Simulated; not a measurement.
A first try at a table of relaxed lattice constants and trends of a series on the perovskite structure: BaLiF3, BaLiCl3, BaLiBr3, BaLiI3, using the Python package of the program (0.2.0).

`balif3_series.py`:
```python
"""A chemical series on the perovskite structure: relaxed cells and their trends."""

import warnings

import dft as az
import numpy as np


def perovskite(first, second, third, a):
    return (
        az.Lattice.cubic(a)
        .space_group(0)
        .atom(first, (0, 0, 0))
        .atom(second, (0.5, 0.5, 0.5))
        .atom(third, (0.5, 0.5, 0))
    )


def ground_state(name, crystal):
    calc = (
        crystal.calculation()
        .basis(16 * az.Ha)
        .functional("LDA")
        .kpoints(spacing=0.3)  # the mesh must be finer for metals
        .occupations("gaussian", width=0.02)
        .stress()  # positive in compression
        .band_table()  # levels at the mesh points
    )
    calc = calc.relax(force_tolerance=0.03, max_steps=30, cell=True)
    return calc.run()

def relaxed_twice(name, crystal):
    # the second pass draws mesh and plane waves anew for the relaxed cell
    first = ground_state(name, crystal)
    again = az.Crystal(lattice=az.Lattice.of(first.lattice.cell_ang))
    for site in first.report["lattice"]["sites"]:
        again = again.atom(site["symbol"], site["position_frac"])
    return ground_state(name, again)


def volume_per_atom(outcome):
    return abs(np.linalg.det(outcome.lattice.cell_ang)) / len(outcome.lattice.sites)


def gap_ev(outcome):
    # nan where the run reports no band edges: a metal, overlapping bands, or a gap that is small against the smearing
    edges = outcome.report.get("band_edges_ev")
    return edges[1] - edges[0] if edges else float("nan")

# the lattice constants below are starting guesses
warnings.simplefilter("ignore", az.DeckWarning)

phases = {}
phases["BaLiF3"] = perovskite("Ba", "Li", "F", 3.99)
phases["BaLiCl3"] = perovskite("Ba", "Li", "Cl", 4.45)
phases["BaLiBr3"] = perovskite("Ba", "Li", "Br", 4.62)
phases["BaLiI3"] = perovskite("Ba", "Li", "I", 4.79)

done = {}
for name, crystal in phases.items():
    done[name] = relaxed_twice(name, crystal)
    print(f"{name}: {done[name].report['energy_sigma0_ev']:.4f} eV, {len(done[name].lattice.sites)} atoms")

rows = [(name, float(np.linalg.norm(o.lattice.cell_ang[0])), volume_per_atom(o), gap_ev(o)) for name, o in done.items()]
print("  compound       a (A)  V (A^3/atom)  gap on mesh (eV)")
for row in rows:
    print(f"{str(row[0]):>10}  {row[1]:10.3f}  {row[2]:12.3f}  {row[3]:16.2f}")
```

```console
$ python balif3_series.py
Traceback (most recent call last):
  File "balif3_series.py", line 54, in <module>
    phases["BaLiF3"] = perovskite("Ba", "Li", "F", 3.99)
                       ~~~~~~~~~~^^^^^^^^^^^^^^^^^^^^^^^
  File "balif3_series.py", line 12, in perovskite
    .space_group(0)
     ~~~~~~~~~~~^^^
  ...
dft.errors.InputError: .space_group(0): the space groups are numbered 1 to 230, got 0  [crystal.space_group]
```
(Library frames cut from the traceback.)

Find the fault and give the corrected script.

The fault: space groups are numbered 1 to 230. The correction:

```diff
--- before
+++ after
@@ -11,3 +11,3 @@
         az.Lattice.cubic(a)
-        .space_group(0)
+        .space_group(221)
         .atom(first, (0, 0, 0))
```

After the fix:

`python balif3_series.py` gives:
```text
BaLiF3: -8372.1900 eV, 5 atoms
BaLiCl3: -9124.8364 eV, 5 atoms
BaLiBr3: -14072.3848 eV, 5 atoms
BaLiI3: -28056.1437 eV, 5 atoms
  compound       a (A)  V (A^3/atom)  gap on mesh (eV)
    BaLiF3       3.887        11.748              6.67
   BaLiCl3       4.709        20.890              4.06
   BaLiBr3       5.003        25.051              3.33
    BaLiI3       5.444        32.271              2.33
```

Reading the output:
- Total energies depend on the potentials; only differences at equal settings carry meaning.
- Semilocal gaps usually lie well under measured ones.
- Gaps and levels are Kohn-Sham values on a finite set of k-points, without spin-orbit coupling.
- The cells are built on a prototype by substitution; a member may or may not take this structure in nature.
- Wall time of the script: 96 s on 1 thread of Arm Neoverse V2, with other jobs on the host, peak memory 0.49 GiB.
